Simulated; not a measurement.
# Cd2Ge: one candidate structure

Where does Cd2Ge go from the start given, AlB2 type (P6/mmm, No. 191)?

Method: DFT PBE, scalar-relativistic, plane waves, PAW.

1 further run of the same task is left out (it didn't finish).

## 1. Starting point

The structure is hexagonal, space group P6/mmm (No. 191). The conventional cell has a = 4.034 Å, b = 4.034 Å, c = 4.356 Å, α = 90.00°, β = 90.00°, γ = 120.00°. Cd (site symmetry -6m2) is surrounded by 3 Cd at 2.33 Å. Ge (site symmetry 6/mmm) is surrounded by 12 Cd at 3.19 Å.

As a file:

```
Cd Ge
1.0
     4.03387    0.00000    0.00000
    -2.01693    3.49343    0.00000
     0.00000    0.00000    4.35551
Cd Ge
2 1
Direct
  0.33333 0.66667 0.50000
  0.66667 0.33333 0.50000
  0.00000 0.00000 0.00000
```

## 2. A first look at the start

Input file input.yaml:

```yaml
crystal:
  lattice:
    - [4.0338693793, 0.0, 0.0]
    - [-2.0169346897, 3.4934333581, 0.0]
    - [0.0, 0.0, 4.3555068049]
  atoms:
    - { symbol: Cd, position: [0.3333333333, 0.6666666667, 0.5] }
    - { symbol: Cd, position: [0.6666666667, 0.3333333333, 0.5] }
    - { symbol: Ge, position: [0.0, 0.0, 0.0] }
basis:
  ecutwfc: 420
kpoints:
  mp_grid: { grid: [6, 6, 4] }
hamiltonian:
  xc: pbe
scf:
  occupations: { method: gaussian, width: 0.1 }
  lower_state_search: "off"
output:
  forces: true
  stress: true
  eigenvalues: true
```

On the command line:

```
$ dft run input.yaml --threads 1 --pin off --max-ram 2560MiB --backend cpu --events-out ev --progress --plain --runs-dir out
```

Standard output, shortened:

```text
Warning: RAYON_NUM_THREADS=1 ignored (pool sized by the plan → 1); use --threads N
[...]
Pseudopotentials: kind: paw
Pseudopotential: Cd, paw, valence charge 20, recommended cutoff 420 eV (normal), Cd.paw
Pseudopotential: Ge, paw, valence charge 14, recommended cutoff 420 eV (normal), Ge.paw
Functional definition: PBE
[...]
Crystal: 3 atoms, lattice volume = 61.378 Å³
Basis set: ecut = 420 eV, 1203 PW (Γ), exchange–correlation on 54×54×60 points (8 copies of the dense FFT grid, shifted against one another)
Bands: 33, of which v1, the nominal top of the filled ones, is band 27 counted from 1 (26 counted from 0)
Symmetry: 24 space group operations
Space group: P6/mmm (ITA 191), of the structure as read, at distance tolerance 3.9e-5 Å
[...]
SCF iter   8: F=-20800.242907 eV  HF=-20800.242907 eV  |F-HF|=7.31e-9  |Δ(HF+E_count)|=   1.07e-7  Δρ=3.99e-6  dr2=7.38e-9  ethr=1.85e-10  ⟨swp⟩=7.9  Hψ=2534  notcnv=0
[...]
SCF converged after 8 iterations
Free energy (F): -20800.242907 eV
[...]
E sigma→0 (E₀):  -20800.235810 eV
Entropy (-TS):   -0.014194 eV (-4.731 meV/atom)
Fermi energy:    13.650801 eV
[...]
--- Forces (eV/Å), atoms counted from 1 ---
  atom   1  Cd     0.00000000    -0.00000000     0.00000000
  atom   2  Cd     0.00000000     0.00000000     0.00000000
  atom   3  Ge    -0.00000000    -0.00000000     0.00000000
[...]
--- Stress (GPa, compression-positive) ---
       44.041499       0.000000       0.000000
        0.000000      44.041499       0.000000
        0.000000       0.000000      -3.461973
  P = ⅓ Tr σ = 28.2070 GPa (282.070 kbar)
--- Band table (eV; the first three rows and the last of 21) ---
[...]
```

Wall time 2.5 s (1 thread of an Arm CPU, shared host); peak memory 0.33 GiB.

Read-out: pressure 28.2 GPa, largest force 0.00 eV/Å, gap on this mesh none (metal). Stress or forces are large, so a loose relaxation on a coarse mesh comes first.

## 3. A loose first relaxation

input.yaml: that of step 2 with these lines changed.

```diff
@@ -22 +22,6 @@
   eigenvalues: true
+relax:
+  adjacent_minimum: "off"
+  f_tol: 0.04
+  max_steps: 70
+  cell: { stress_tol: 0.4 }
```

On the command line:

```
$ dft run input.yaml --threads 1 --pin off --max-ram 2560MiB --backend cpu --events-out ev --progress --plain --runs-dir out
```

Standard output:

```text
Warning: RAYON_NUM_THREADS=1 ignored (pool sized by the plan → 1); use --threads N
Engine: dft, aarch64-unknown-linux-gnu
[... 4 set-up lines as earlier in the session ...]
  parameter kappa = 0.804
  parameter beta = 0.06672455060314922
  exchange = pbe_x(kappa = kappa, mu = beta*pi^2/3)
  correlation = pbe_c(beta = beta)
Crystal: 3 atoms, lattice volume = 61.378 Å³
Basis set: ecut = 420 eV, 1203 PW (Γ), exchange–correlation on 54×54×60 points (8 copies of the dense FFT grid, shifted against one another)
Bands: 33, of which v1, the nominal top of the filled ones, is band 27 counted from 1 (26 counted from 0)
[... 2 set-up lines as earlier in the session ...]
k-points: 21 of 144
Non-local potential: Cd, projectors of the file, l = 0: 3, l = 1: 2, l = 2: 2, l = 3: 1
Non-local potential: Ge, projectors of the file, l = 0: 2, l = 1: 2, l = 2: 3, l = 3: 1
PAW form: soft (Blöchl's): semilocal exchange-correlation on the pseudo side does not see the compensation charge
PAW one-centre angular grid: Cd, 590 points (default); XC on 64 Gauss nodes
PAW one-centre angular grid: Ge, 590 points (default); XC on 64 Gauss nodes
Initial density: superposition of atomic densities (neutral atoms: chi_scale 0, normalization atom), corrected by the library's trained network
Initial wavefunctions: pseudopotential atomic-orbital guess
Functional: x = pbe(κ = 0.804, μ = 0.2195149727645171), c = pbe(β = 0.06672455060314922)
SCF iter   1: F=—  HF=-20800.249431 eV  |F-HF|=—  |Δ(HF+E_count)|=         —  Δρ=3.79e-3  dr2=2.46e-2  ethr=1.77e-3  ⟨swp⟩=6.1  Hψ=2610  notcnv=0  defer=2
preconditioner: auto → Kerker (q_TF=auto, 2.671 Å⁻¹)  [metal: Δε(μ)=0.058 eV  Ē_g=17.141 eV  σ=0.100 eV  W_gap=0.31  n_scr=20 (ndim 8)  ℏωp=29.2 eV  f_vac=0.000  D(μ)=2.77/eV (n_scr^D=20)]
SCF iter   2: F=—  HF=-20800.247138 eV  |F-HF|=—  |Δ(HF+E_count)|=   2.29e-3  Δρ=2.63e-3  dr2=1.29e-2  ethr=4.55e-5  ⟨swp⟩=1.0  Hψ=861  notcnv=0  defer=2
SCF iter   3: F=—  HF=-20800.243204 eV  |F-HF|=—  |Δ(HF+E_count)|=   3.93e-3  Δρ=7.34e-4  dr2=9.69e-4  ethr=2.38e-5  ⟨swp⟩=2.0  Hψ=760  notcnv=0  defer=3
SCF iter   4: F=—  HF=-20800.242945 eV  |F-HF|=—  |Δ(HF+E_count)|=   2.59e-4  Δρ=3.88e-4  dr2=1.32e-4  ethr=1.79e-6  ⟨swp⟩=2.0  Hψ=1062  notcnv=0  defer=3
SCF iter   5: F=—  HF=-20800.242934 eV  |F-HF|=—  |Δ(HF+E_count)|=   1.18e-5  Δρ=1.41e-4  dr2=1.43e-5  ethr=2.45e-7  ⟨swp⟩=2.0  Hψ=1061  notcnv=0  defer=3
SCF iter   6: F=—  HF=-20800.242906 eV  |F-HF|=—  |Δ(HF+E_count)|=   2.71e-5  Δρ=5.03e-5  dr2=1.46e-6  ethr=2.65e-8  ⟨swp⟩=2.0  Hψ=1061  notcnv=0  defer=3
SCF iter   7: F=—  HF=-20800.242907 eV  |F-HF|=—  |Δ(HF+E_count)|=   3.14e-7  Δρ=2.07e-5  dr2=1.59e-7  ethr=2.70e-9  ⟨swp⟩=2.0  Hψ=1057  notcnv=0  defer=3
SCF iter   8: F=-20800.242907 eV  HF=-20800.242907 eV  |F-HF|=7.31e-9  |Δ(HF+E_count)|=   1.07e-7  Δρ=3.99e-6  dr2=7.39e-9  ethr=1.85e-10  ⟨swp⟩=7.9  Hψ=2534  notcnv=0
SCF 1 converged in 8 iterations: F = -20800.242907 eV  dr2 = 7.39e-9
relax step   1: F+E_penalty+E_count = -20800.24290679 eV  Δ(F+E_penalty+E_count) = +0.000e0 eV  max|allowed force component| = 5.243e-17 eV/Å  Δτ_max = 0.0000 Å  P = +28.207 GPa  Ω = 61.378 Å³  (8 SCF iters, dr2 threshold 1.00e-7 eV, accepted)
Crystal: 3 atoms, lattice volume = 67.043 Å³
Basis set: ecut = 420 eV, 1293 PW (Γ), exchange–correlation on 54×54×60 points (8 copies of the dense FFT grid, shifted against one another)
Initial density: handed on by an earlier stage of this run
Initial wavefunctions: those handed on with the density
iter 1 solved again at ethr=1.25e-5 eV; its pass at ethr=3.10e-3 eV (dr2=6.76e-3 eV) is discarded
SCF iter   1: F=—  HF=-20801.530565 eV  |F-HF|=—  |Δ(HF+E_count)|=         —  Δρ=3.06e-3  dr2=7.07e-3  ethr=1.25e-5  ⟨swp⟩=2.0  Hψ=4024  notcnv=0
preconditioner: auto → Kerker (q_TF=auto, 2.632 Å⁻¹)  [metal: Δε(μ)=0.092 eV  Ē_g=16.699 eV  σ=0.100 eV  W_gap=0.44  n_scr=20 (ndim 8)  ℏωp=28.0 eV  f_vac=0.000  D(μ)=2.94/eV (n_scr^D=20)]
SCF iter   2: F=—  HF=-20801.528676 eV  |F-HF|=—  |Δ(HF+E_count)|=   1.89e-3  Δρ=1.53e-3  dr2=1.80e-3  ethr=1.25e-5  ⟨swp⟩=2.3  Hψ=904  notcnv=0
SCF iter   3: F=—  HF=-20801.528123 eV  |F-HF|=—  |Δ(HF+E_count)|=   5.53e-4  Δρ=4.77e-4  dr2=2.17e-4  ethr=3.34e-6  ⟨swp⟩=2.1  Hψ=929  notcnv=0
SCF iter   4: F=—  HF=-20801.528168 eV  |F-HF|=—  |Δ(HF+E_count)|=   4.54e-5  Δρ=1.65e-4  dr2=2.23e-5  ethr=4.02e-7  ⟨swp⟩=2.0  Hψ=1087  notcnv=0
SCF iter   5: F=—  HF=-20801.528159 eV  |F-HF|=—  |Δ(HF+E_count)|=   9.29e-6  Δρ=8.31e-5  dr2=8.07e-6  ethr=4.12e-8  ⟨swp⟩=2.0  Hψ=1041  notcnv=0
SCF iter   6: F=—  HF=-20801.528158 eV  |F-HF|=—  |Δ(HF+E_count)|=   8.35e-7  Δρ=3.19e-5  dr2=1.13e-6  ethr=1.49e-8  ⟨swp⟩=2.0  Hψ=1084  notcnv=0
SCF iter   7: F=-20801.528158 eV  HF=-20801.528158 eV  |F-HF|=9.73e-9  |Δ(HF+E_count)|=   3.75e-8  Δρ=8.56e-6  dr2=7.39e-8  ethr=5.56e-10  ⟨swp⟩=5.0  Hψ=2680  notcnv=0
SCF 2 converged in 7 iterations: F = -20801.528158 eV  dr2 = 7.39e-8
relax step   2: F+E_penalty+E_count = -20801.52815826 eV  Δ(F+E_penalty+E_count) = -1.285e0 eV  max|allowed force component| = 1.079e-16 eV/Å  Δτ_max = 0.0000 Å  P = +13.288 GPa  Ω = 67.043 Å³  energy of the carried Pulay correction = -2.344e-3 eV  (7 SCF iters, dr2 threshold 3.00e-7 eV, accepted)
Crystal: 3 atoms, lattice volume = 69.906 Å³
Basis set: ecut = 420 eV, 1387 PW (Γ), exchange–correlation on 54×54×60 points (8 copies of the dense FFT grid, shifted against one another)
iter 1 solved again at ethr=2.48e-5 eV; its pass at ethr=3.10e-3 eV (dr2=1.34e-2 eV) is discarded
SCF iter   1: F=—  HF=-20802.362632 eV  |F-HF|=—  |Δ(HF+E_count)|=         —  Δρ=3.65e-3  dr2=1.34e-2  ethr=2.48e-5  ⟨swp⟩=1.5  Hψ=3895  notcnv=0
preconditioner: auto → Resta (q_TF=auto, 2.613 Å⁻¹)  ε∞=3.8  [insulator: Δε(μ)=0.299 eV  Ē_g=16.423 eV  σ=0.100 eV  W_gap=0.87  n_scr=20 (ndim 8)  ℏωp=27.4 eV  f_vac=0.000  D(μ)=0.35/eV (n_scr^D=0)  ε∞_Penn≈3.8]
SCF iter   2: F=—  HF=-20802.359665 eV  |F-HF|=—  |Δ(HF+E_count)|=   2.97e-3  Δρ=1.81e-3  dr2=2.59e-3  ethr=2.48e-5  ⟨swp⟩=2.4  Hψ=958  notcnv=0
SCF iter   3: F=—  HF=-20802.359261 eV  |F-HF|=—  |Δ(HF+E_count)|=   4.04e-4  Δρ=6.16e-4  dr2=2.92e-4  ethr=4.80e-6  ⟨swp⟩=2.3  Hψ=903  notcnv=0
SCF iter   4: F=—  HF=-20802.359340 eV  |F-HF|=—  |Δ(HF+E_count)|=   7.84e-5  Δρ=1.68e-4  dr2=2.28e-5  ethr=5.41e-7  ⟨swp⟩=2.0  Hψ=1089  notcnv=0
SCF iter   5: F=—  HF=-20802.359335 eV  |F-HF|=—  |Δ(HF+E_count)|=   4.84e-6  Δρ=6.10e-5  dr2=2.60e-6  ethr=4.23e-8  ⟨swp⟩=2.0  Hψ=1085  notcnv=0
SCF iter   6: F=-20802.359335 eV  HF=-20802.359335 eV  |F-HF|=6.86e-8  |Δ(HF+E_count)|=   4.54e-7  Δρ=1.59e-5  dr2=1.27e-7  ethr=5.56e-10  ⟨swp⟩=3.1  Hψ=3007  notcnv=0
SCF 3 converged in 6 iterations: F = -20802.359335 eV  dr2 = 1.27e-7
relax step   3: F+E_penalty+E_count = -20802.35933532 eV  Δ(F+E_penalty+E_count) = -8.312e-1 eV  max|allowed force component| = 8.327e-17 eV/Å  Δτ_max = 0.0000 Å  P = +5.645 GPa  Ω = 69.906 Å³  energy of the carried Pulay correction = -3.630e-3 eV  (6 SCF iters, dr2 threshold 3.00e-7 eV, accepted)
[... from here on, the SCF cycles and remarks between the steps are left out ...]
relax step   4: F+E_penalty+E_count = -20802.77805509 eV  Δ(F+E_penalty+E_count) = -4.187e-1 eV  max|allowed force component| = 4.009e-17 eV/Å  Δτ_max = 0.0000 Å  P = +2.052 GPa  Ω = 70.389 Å³  energy of the carried Pulay correction = -4.012e-3 eV  (6 SCF iters, dr2 threshold 3.00e-7 eV, accepted)
relax step   5: F+E_penalty+E_count = -20803.03811721 eV  Δ(F+E_penalty+E_count) = -2.601e-1 eV  max|allowed force component| = 1.110e-16 eV/Å  Δτ_max = 0.0000 Å  P = +0.336 GPa  Ω = 69.306 Å³  energy of the carried Pulay correction = -3.805e-3 eV  (6 SCF iters, dr2 threshold 3.00e-7 eV, accepted)
relax step   6: F+E_penalty+E_count = -20803.13029347 eV  Δ(F+E_penalty+E_count) = -9.218e-2 eV  max|allowed force component| = 8.018e-17 eV/Å  Δτ_max = 0.0000 Å  P = +0.078 GPa  Ω = 67.244 Å³  energy of the carried Pulay correction = -3.209e-3 eV  (6 SCF iters, dr2 threshold 3.00e-7 eV, accepted)
relax step   7: F+E_penalty+E_count = -20803.19453536 eV  Δ(F+E_penalty+E_count) = -6.424e-2 eV  max|allowed force component| = 1.110e-16 eV/Å  Δτ_max = 0.0000 Å  P = +1.896 GPa  Ω = 67.244 Å³  stress off target by 2.93e0 GPa  SCF on the basis re-selected at this cell (its energy is not comparable with the rows above)  (8 SCF iters)
relax step   8: F+E_penalty+E_count = -20803.20762558 eV  Δ(F+E_penalty+E_count) = -1.309e-2 eV  max|allowed force component| = 6.785e-17 eV/Å  Δτ_max = 0.0000 Å  P = +1.433 GPa  Ω = 67.511 Å³  energy of the carried Pulay correction = -9.051e-5 eV  (4 SCF iters, dr2 threshold 3.00e-7 eV, accepted)
relax step   9: F+E_penalty+E_count = -20803.21461482 eV  Δ(F+E_penalty+E_count) = -6.989e-3 eV  max|allowed force component| = 1.511e-16 eV/Å  Δτ_max = 0.0000 Å  P = +0.070 GPa  Ω = 69.214 Å³  energy of the carried Pulay correction = -6.798e-4 eV  (5 SCF iters, dr2 threshold 3.00e-7 eV, accepted)
relax step  10: F+E_penalty+E_count = -20803.21541084 eV  Δ(F+E_penalty+E_count) = -7.960e-4 eV  max|allowed force component| = 7.710e-17 eV/Å  Δτ_max = 0.0000 Å  P = +0.008 GPa  Ω = 69.201 Å³  energy of the carried Pulay correction = -6.766e-4 eV  (3 SCF iters, dr2 threshold 3.00e-7 eV, accepted)
Basis set: ecut = 420 eV, 1307 PW (Γ), exchange–correlation on 72×72×48 points (8 copies of the dense FFT grid, shifted against one another)
iter 1 solved again at ethr=2.95e-8 eV; its pass at ethr=3.10e-3 eV (dr2=1.59e-5 eV) is discarded
SCF iter   1: F=—  HF=-20803.214512 eV  |F-HF|=—  |Δ(HF+E_count)|=         —  Δρ=5.60e-4  dr2=5.36e-6  ethr=2.95e-8  ⟨swp⟩=3.0  Hψ=4245  notcnv=0
preconditioner: auto → Resta (q_TF=auto, 2.618 Å⁻¹)  ε∞=3.9  [insulator: Δε(μ)=0.225 eV  Ē_g=16.209 eV  σ=0.100 eV  W_gap=0.87  n_scr=26 (ndim 8)  ℏωp=27.5 eV  f_vac=0.000  D(μ)=0.78/eV (n_scr^D=0)  ε∞_Penn≈3.9]
SCF iter   2: F=—  HF=-20803.215632 eV  |F-HF|=—  |Δ(HF+E_count)|=   1.12e-3  Δρ=2.83e-4  dr2=1.42e-6  ethr=9.92e-9  ⟨swp⟩=2.0  Hψ=735  notcnv=0
SCF iter   3: F=—  HF=-20803.216023 eV  |F-HF|=—  |Δ(HF+E_count)|=   3.91e-4  Δρ=1.06e-5  dr2=1.77e-8  ethr=2.62e-9  ⟨swp⟩=2.0  Hψ=769  notcnv=0
SCF iter   4: F=-20803.216024 eV  HF=-20803.216024 eV  |F-HF|=2.60e-9  |Δ(HF+E_count)|=   2.64e-7  Δρ=1.89e-6  dr2=1.53e-9  ethr=3.56e-12  ⟨swp⟩=4.4  Hψ=2461  notcnv=0
SCF 11 converged in 4 iterations: F = -20803.216024 eV  dr2 = 1.53e-9
relax step  11: F+E_penalty+E_count = -20803.21602371 eV  Δ(F+E_penalty+E_count) = -6.129e-4 eV  max|allowed force component| = 8.327e-17 eV/Å  Δτ_max = 0.0000 Å  P = -0.005 GPa  Ω = 69.201 Å³  stress off target by 5.77e-2 GPa  SCF on the basis re-selected at this cell (its energy is not comparable with the rows above)  (4 SCF iters)
basis re-selected at this cell: Δ(F+E_penalty+E_count) = -6.129e-4 eV, ΔP = -0.013 GPa vs the last step (what re-selecting the basis moved, of the pressure what is left beyond the Pulay correction that the steps carried, after the strain that the cell walked since its last selection, with what the two solves' SCF thresholds leave and, on support functions, any second-order correction that the steps lacked; it is no measure of the basis error at this ecutwfc). The dense FFT grid was sized anew with the basis: this SCF ran on 36×36×24 points, the steps before it on 32×32×24, so part of this shift can come from that change (see relax.cell in the input reference). This SCF's stress stands 5.77e-2 GPa from its target on what of the cell is left free (relax.cell.stress_tol is 4.00e-1 GPa) and its largest allowed force component is 8.33e-17 eV/Å (relax.f_tol is 4.00e-2 eV/Å): within both
SCF converged after 4 iterations
Free energy (F): -20803.216024 eV
Harris-Foulkes:  -20803.216024 eV  (|F-HF|=2.60e-9)
Internal energy: -20803.212116 eV  (E = F + TS)
E sigma→0 (E₀):  -20803.214070 eV
Entropy (-TS):   -0.003908 eV (-1.303 meV/atom)
Fermi energy:    11.738742 eV
--- Per-component energies (eV) ---
  E_band       = -1003.225575
  E_kinetic    = 1118.063259
  E_local      = -8643.761254  (includes V_loc(G=0)·N_el)
  E_nonlocal   = 477.940255
  E_hartree    = 3966.414829
  E_xc         = -428.819830
  E_vxc        = -507.386876  (∫ρ·V_xc dr)
  E_paw        = -10179.239979  (= ΣΔE_a)
  E_vpaw       = -1380.909577  (= ΣTr[D̂ρ^β])
  E_aug_tail   = 0.000307  (compensation charges beyond the density's cutoff)
  E_ewald      = -7113.809702
  E_smearing   = -0.003908  (= −TS)
  E_closure    = 0.000000  (closes the sum)
  Σ components = -20803.216024   (vs F -20803.216024, Δ=0.00e0)
--- Forces (eV/Å), atoms counted from 1 ---
  atom   1  Cd     0.00000000    -0.00000000     0.00000000
  atom   2  Cd    -0.00000000     0.00000000    -0.00000000
  atom   3  Ge    -0.00000000     0.00000000     0.00000000
  max |Σ_I F_I| component: 2.78e-17 eV/Å
--- Stress (GPa, compression-positive) ---
       -0.037091      -0.000000       0.000000
       -0.000000      -0.037091       0.000000
        0.000000       0.000000       0.057688
  P = ⅓ Tr σ = -0.0055 GPa (-0.055 kbar)
--- Band table (eV; the first three rows and the last of 21) ---
  k-point 0: bands = ["-91.2087", "-91.1996", "-52.2910", "-52.2910", "-52.2485", "-52.2381", "-52.2325", "-52.2325", "-12.9790", "-12.9635", "-12.9635", "-12.9621", "-12.9621", "1.5655", "2.4123", "2.6256", "2.6256", "2.7975", "2.7975", "2.8529", "2.8529", "3.0294", "3.2872", "3.2872", "8.7953", "11.3183", "11.3183", "12.9410", "12.9410", "13.8424", "13.8944", "18.3809", "20.8174"]
  k-point 1: bands = ["-91.2086", "-91.1995", "-52.2908", "-52.2908", "-52.2508", "-52.2403", "-52.2324", "-52.2324", "-12.9676", "-12.9672", "-12.9672", "-12.9618", "-12.9618", "2.0606", "2.6191", "2.6191", "2.6890", "2.6890", "2.7970", "2.8965", "2.8965", "3.2058", "3.2058", "3.2739", "8.3433", "11.6049", "11.9096", "11.9096", "13.8404", "13.8404", "14.4654", "17.0284", "19.2733"]
  k-point 2: bands = ["-91.2085", "-91.1995", "-52.2906", "-52.2906", "-52.2531", "-52.2425", "-52.2323", "-52.2323", "-12.9710", "-12.9710", "-12.9615", "-12.9615", "-12.9563", "2.4075", "2.5418", "2.5418", "2.6576", "2.6576", "2.9573", "2.9573", "3.1091", "3.1091", "3.5303", "3.9235", "6.4397", "12.6446", "12.8135", "12.8135", "13.4850", "15.3312", "15.3312", "16.2460", "16.9556"]
  k-point 20: bands = ["-91.2040", "-91.2040", "-52.2959", "-52.2615", "-52.2615", "-52.2478", "-52.2478", "-52.2270", "-12.9711", "-12.9711", "-12.9610", "-12.9610", "-12.9560", "2.0665", "2.0775", "2.5186", "2.5186", "2.7528", "2.7528", "3.2704", "3.3992", "3.3992", "3.7064", "5.2211", "8.5673", "9.6056", "9.6056", "10.1309", "10.1309", "16.5916", "16.5916", "17.2935", "19.7728"]
--- Relaxed structure (9 steps of the walk, 9 accepted, 2 SCFs on fresh bases) ---
  F+E_penalty+E_count = -20803.21602371 eV   max|allowed force component| = 8.327e-17 eV/Å   (the final SCF, on the basis selected at the relaxed cell)
  cell:  # Å, volume = 69.2008 Å³
    - [4.811955305015339, 3.443564548508232e-11, 0.0]
    - [-2.4059776525374916, 4.1672755360013625, 0.0]
    - [0.0, 0.0, 3.4509406733756163]
  atoms:
    - { symbol: Cd, position: [0.3333333333333333, 0.6666666666666667, 0.5000000000000001] }
    - { symbol: Cd, position: [0.6666666666666667, 0.33333333333333337, 0.5000000000000001] }
    - { symbol: Ge, position: [1.174142891610681e-34, -1.5773306653896095e-34, 0.0] }
```

Run time: 29 s. Hardware: 1 thread of an Arm CPU, shared host; peak memory 0.36 GiB.

Step by step:

```
step  energy from step 1 (eV/cell)  largest force component (eV/Å)  pressure (GPa)  volume (Å³)
   1                        0.0000                          0.0000           28.21        61.38
   2                       -1.2853                          0.0000           13.29        67.04
   3                       -2.1164                          0.0000            5.64        69.91
   4                       -2.5351                          0.0000            2.05        70.39
   5                       -2.7952                          0.0000            0.34        69.31
   6                       -2.8874                          0.0000            0.08        67.24
   7                       -2.9516                          0.0000            1.90        67.24
   8                       -2.9647                          0.0000            1.43        67.51
   9                       -2.9717                          0.0000            0.07        69.21
  10                       -2.9725                          0.0000            0.01        69.20
  11                       -2.9731                          0.0000           -0.01        69.20
```

Step 1 is the start. Steps 7, 11 each repeat the geometry before them on a plane-wave basis chosen anew, so the energy can jump there without any move.

|  | before | after | change |
| --- | --- | --- | --- |
| a (Å) | 4.034 | 4.812 | +19.3 % |
| b (Å) | 4.034 | 4.812 | +19.3 % |
| c (Å) | 4.356 | 3.451 | -20.8 % |
| volume (Å³/atom) | 20.46 | 23.07 | +12.7 % |
| shortest distance (Å) | 2.329 | 2.778 | +19.3 % |
| space group (0.01 Å) | P6/mmm | P6/mmm | same |

The run keeps the 24 symmetry operations of the start, so it could not have lowered the symmetry.

(Continued in part 2 of 3.)
